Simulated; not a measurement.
# C2H5NOSi, SMILES N#CCO[SiH3]: vertical spin-state energies

With the Python package of the program (0.2.0).

Notebook, run cell by cell (the value of a cell's last expression is shown):

```python
import warnings

import dft as az
```

```python
warnings.simplefilter('ignore', az.DeckWarning)

geometry_ang = [
    ('N', (3.3135, -0.4258, -0.5959)),
    ('C', (2.1741, -0.4714, -0.3984)),
    ('C', (0.7333, -0.5293, -0.1486)),
    ('O', (0.2451, 0.7824, -0.0129)),
    ('Si', (-1.4594, 0.7116, 0.2825)),
    ('H', (0.2609, -1.0477, -1.0137)),
    ('H', (0.5754, -1.1166, 0.7845)),
    ('H', (-2.1369, 0.0549, -0.8462)),
    ('H', (-1.9834, 2.0778, 0.4266)),
    ('H', (-1.7226, -0.0358, 1.5221)),
]
molecule = az.Crystal.molecule()
for symbol, xyz in geometry_ang:
    molecule = molecule.atom(symbol, xyz)

calculation = (
    molecule.calculation()
    .basis(gaussian='cc-pVDZ')
    .functional('pbe0')
)
found = {}
for unpaired in [0, 2]:
    summary = calculation.spin('collinear', total=unpaired).run().report
    s = unpaired / 2
    found[unpaired] = summary['free_energy_ev']
    print(f'2S+1 = {unpaired + 1}: E = {found[unpaired]:.5f} eV, <S^2> = {abs(summary["mean_field"]["state"]["spin_squared"]):.3f} (pure state {s * (s + 1):.2f})')
lowest = min(found, key=found.get)
for unpaired, e in found.items():
    print(f'multiplicity {unpaired + 1}: {23.060548 * (e - found[lowest]):.1f} kcal/mol above the lowest')
```

    2S+1 = 1: E = -13559.83317 eV, <S^2> = 0.000 (pure state 0.00)
    2S+1 = 3: E = -13553.43911 eV, <S^2> = 2.008 (pure state 2.00)
    multiplicity 1: 0.0 kcal/mol above the lowest
    multiplicity 3: 147.5 kcal/mol above the lowest

In order: multiplicity 1 (+0.00 eV) and multiplicity 3 (+6.39 eV), all at the one geometry.

Caveats:
- Total energies depend on the basis set; only differences at equal settings carry meaning.
- The geometry is a force-field or estimated start, not a minimum of this method, and the basis set is short of its limit. All parts are taken at fixed geometry, without zero-point energy.
- Hardware and time: 18 s on 1 thread of Arm Neoverse V1, with other jobs on the host, peak memory 0.31 GiB.

(Lines on the test bed's own set-up are left out of the output.)
